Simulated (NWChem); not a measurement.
```
        SMILES  formula       geometry optimised at
-  -----------  -------  --------------------------
A      FB[SeH]   BH2SeF               PBE0/def2-SVP
B         COBP   CH6BOP         PBE-D3(BJ)/def2-SVP
C        C=CCN    C3H7N  B3LYP/6-31G* (spherical d)
D  C#C/C=N/C#N   C4H2N2               PBE0/def2-SVP
```

Rank by dipole moment, lowest first, as NWChem gives it at PBE/STO-3G. Flexible species stand in one conformer each, which need not be the lowest.

A (0.78 D), C (1.41 D), B (1.89 D), D (4.07 D)
